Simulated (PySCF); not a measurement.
# C6H5Br (bromobenzene): levels of theory compared

Wanted: a comparison of 6 runs (B3LYP/def2-SVP, BHLYP/def2-SVP, CAM-B3LYP/def2-SVP, M06-L/def2-SVP, PBE0/def2-SVP, SVWN5/def2-SVP) of C6H5Br (bromobenzene). The job is set up through a Python script.

The calculation is run with PySCF 2.14.0.

## Step 1: Starting point

C6H5Br has 12 atoms, charge 0, and is taken as a singlet. SMILES: `Brc1ccccc1`. Geometry: relaxed at PBE0-D4/def2-TZVP.

Bond lengths: Br1–C2 1.889 Å, C2–C3 1.385 Å, C3–C4 1.387 Å, C4–C5 1.387 Å, C5–C6 1.387 Å, C2–C7 1.385 Å, C6–C7 1.387 Å, C3–H8 1.082 Å, C4–H9 1.084 Å, C5–H10 1.083 Å, C6–H11 1.084 Å, C7–H12 1.082 Å. Some angles: Br1–C2–C3 119.3°, Br1–C2–C7 119.3°, C3–C2–C7 121.4°, C2–C3–C4 119.0°, C3–C4–C5 120.4°, C4–C5–C6 119.8°, C5–C6–C7 120.4°, C2–C7–C6 119.0°, C2–C3–H8 120.2°, C4–C3–H8 120.8°.

## Step 2: The energy at B3LYP/def2-SVP (run 1)

The input, input.py:

```python
from pyscf import gto, dft

system = gto.M(
    atom='''
Br    -0.143033    -6.005493    -0.593865
C     -0.058619    -2.454017    -0.242849
C     -1.630701    -1.300887     1.503617
C     -1.557815     1.307124     1.750737
C      0.065214     2.736286     0.270647
C      1.625939     1.549613    -1.468166
C      1.574350    -1.056754    -1.736980
H     -2.892774    -2.428336     2.652552
H     -2.783264     2.221052     3.113910
H      0.113875     4.773221     0.472205
H      2.899652     2.653875    -2.631576
H      2.787195    -1.995721    -3.090269
''',
    verbose=4,
    max_memory=1860,
    spin=0,
    unit='bohr',
    basis='def2-svp',
)

calc0 = dft.RKS(system)
calc0.xc = 'b3lyp'
calc0.conv_tol = 1e-10
calc0.grids.level = 5
calc0.kernel()
if not calc0.converged:
    calc0 = calc0.newton().run(calc0.mo_coeff, calc0.mo_occ)

e_tot = calc0.e_tot
print('Final energy', e_tot)
```

Started as:

```
$ OMP_NUM_THREADS=1 python input.py
```

Standard output:

```text
PySCF version 2.14.0

[... 82 lines left out ...]
converged SCF energy = -2805.35114396104
Final energy -2805.351143961043
```

It took 53 s on 1 thread of Intel Xeon at 2.70GHz, shared host; peak memory 0.93 GiB.

## Step 3: A single-point energy at BHLYP/def2-SVP (run 2)

The input, run.py:

```python
from pyscf import gto, dft

molecule = gto.Mole()
molecule.atom = '''
Br    -0.143033    -6.005493    -0.593865
C     -0.058619    -2.454017    -0.242849
C     -1.630701    -1.300887     1.503617
C     -1.557815     1.307124     1.750737
C      0.065214     2.736286     0.270647
C      1.625939     1.549613    -1.468166
C      1.574350    -1.056754    -1.736980
H     -2.892774    -2.428336     2.652552
H     -2.783264     2.221052     3.113910
H      0.113875     4.773221     0.472205
H      2.899652     2.653875    -2.631576
H      2.787195    -1.995721    -3.090269
'''
molecule.spin = 0
molecule.basis = 'def2-svp'
molecule.max_memory = 1860
molecule.unit = 'bohr'
molecule.verbose = 4
molecule.build()

mf = dft.RKS(molecule)
mf.xc = 'bhandhlyp'
mf.conv_tol = 1e-10
mf.grids.level = 5
mf.kernel()
if not mf.converged:
    mf = mf.newton().run(mf.mo_coeff, mf.mo_occ)

etot = mf.e_tot
print('E = %.10f Eh' % etot)
```

Started as:

```
$ OMP_NUM_THREADS=1 python run.py
```

Standard output:

```text
PySCF version 2.14.0

[... 82 lines left out ...]
converged SCF energy = -2805.16768340452
E = -2805.1676834045 Eh
```

Run time: 46 s. Hardware: 1 thread of Intel Xeon at 2.70GHz, shared host; peak memory 0.93 GiB.

Run 3 isn't shown in full; the table further down has it.

## Step 4: The energy at M06-L/def2-SVP (run 4)

The input, mol.xyz:

```xyz
12

Br    -0.075690    -3.177970    -0.314260
C     -0.031020    -1.298610    -0.128510
C     -0.862930    -0.688400     0.795680
C     -0.824360     0.691700     0.926450
C      0.034510     1.447980     0.143220
C      0.860410     0.820020    -0.776920
C      0.833110    -0.559210    -0.919170
H     -1.530790    -1.285020     1.403670
H     -1.472840     1.175330     1.647810
H      0.060260     2.525880     0.249880
H      1.534430     1.404370    -1.392570
H      1.474920    -1.056090    -1.635300
```

The input, run.py:

```python
from pyscf import gto, dft

molecule = gto.Mole()
molecule.atom = 'mol.xyz'
molecule.verbose = 3
molecule.basis = 'def2-svp'
molecule.spin = 0
molecule.max_memory = 1860
molecule.build()

myscf = dft.RKS(molecule)
myscf.xc = 'm06-l'
myscf.conv_tol = 1e-10
myscf.grids.level = 5
myscf.kernel()
if not myscf.converged:
    myscf = myscf.newton().run(myscf.mo_coeff, myscf.mo_occ)

energy = myscf.e_tot
print('E = %.10f Eh' % energy)
```

Started as:

```
$ OMP_NUM_THREADS=1 python run.py
```

Standard output:

```text
converged SCF energy = -2805.19865076077
E = -2805.1986507608 Eh
```

It took 1.7 min on 1 thread of Intel Xeon at 2.70GHz, shared host; peak memory 0.95 GiB.

Run 5 isn't shown in full; the table further down has it.

## Step 5: A single-point energy at SVWN5/def2-SVP (run 6)

The input, calc.py:

```python
# Brc1ccccc1
from pyscf import gto, dft

mol = gto.Mole()
mol.atom = [
    ('Br', (-0.075690, -3.177970, -0.314260)),
    ('C', (-0.031020, -1.298610, -0.128510)),
    ('C', (-0.862930, -0.688400, 0.795680)),
    ('C', (-0.824360, 0.691700, 0.926450)),
    ('C', (0.034510, 1.447980, 0.143220)),
    ('C', (0.860410, 0.820020, -0.776920)),
    ('C', (0.833110, -0.559210, -0.919170)),
    ('H', (-1.530790, -1.285020, 1.403670)),
    ('H', (-1.472840, 1.175330, 1.647810)),
    ('H', (0.060260, 2.525880, 0.249880)),
    ('H', (1.534430, 1.404370, -1.392570)),
    ('H', (1.474920, -1.056090, -1.635300)),
]
mol.max_memory = 1860
mol.spin = 0
mol.verbose = 3
mol.charge = 0
mol.basis = 'def2-svp'
mol.build()

myscf = dft.RKS(mol, xc='svwn')
myscf.conv_tol = 1e-10
myscf.grids.level = 5
myscf.kernel()
if not myscf.converged:
    myscf = myscf.newton().run(myscf.mo_coeff, myscf.mo_occ)

e_final = myscf.e_tot
print('Final energy', e_final)
```

Started as:

```
$ OMP_NUM_THREADS=1 python calc.py
```

Standard output:

```text
converged SCF energy = -2799.65006766178
Final energy -2799.650067661784
```

Wall time 27 s (1 thread of Intel Xeon at 2.70GHz, shared host); peak memory 0.68 GiB.

## Step 6: All runs side by side

```
run               level   energy (Eh)  dipole moment (D)  HOMO energy (eV)  LUMO energy (eV)  wall time
  1      B3LYP/def2-SVP  -2805.351144               1.56             -6.73             -0.56       53 s
  2      BHLYP/def2-SVP  -2805.167683               1.71             -7.85              0.66       46 s
  3  CAM-B3LYP/def2-SVP  -2805.309063               1.62             -8.17              0.75       88 s
  4      M06-L/def2-SVP  -2805.198651               1.56             -6.17             -1.21    1.7 min
  5       PBE0/def2-SVP  -2804.751242               1.65             -7.03             -0.44       50 s
  6      SVWN5/def2-SVP  -2799.650068               1.49             -6.09             -1.54       27 s
```

## Step 7: Summary of results

| quantity | value |
| --- | --- |
| run 6: total energy | -2799.65007 Eh |
| run 6: dipole moment | 1.49 D |
| run 6: HOMO energy | -6.09 eV |
| run 6: LUMO energy | -1.54 eV |
| run 6: HOMO–LUMO gap | 4.55 eV |

**Reading.** The dipole moment runs from 1.49 D (SVWN5/def2-SVP) to 1.71 D (BHLYP/def2-SVP). The HOMO–LUMO gap runs from 4.55 eV (SVWN5/def2-SVP) to 8.92 eV (CAM-B3LYP/def2-SVP). Totals of different functionals can't be ranked against each other. All runs together took 6.1 min, the longest 1.7 min.
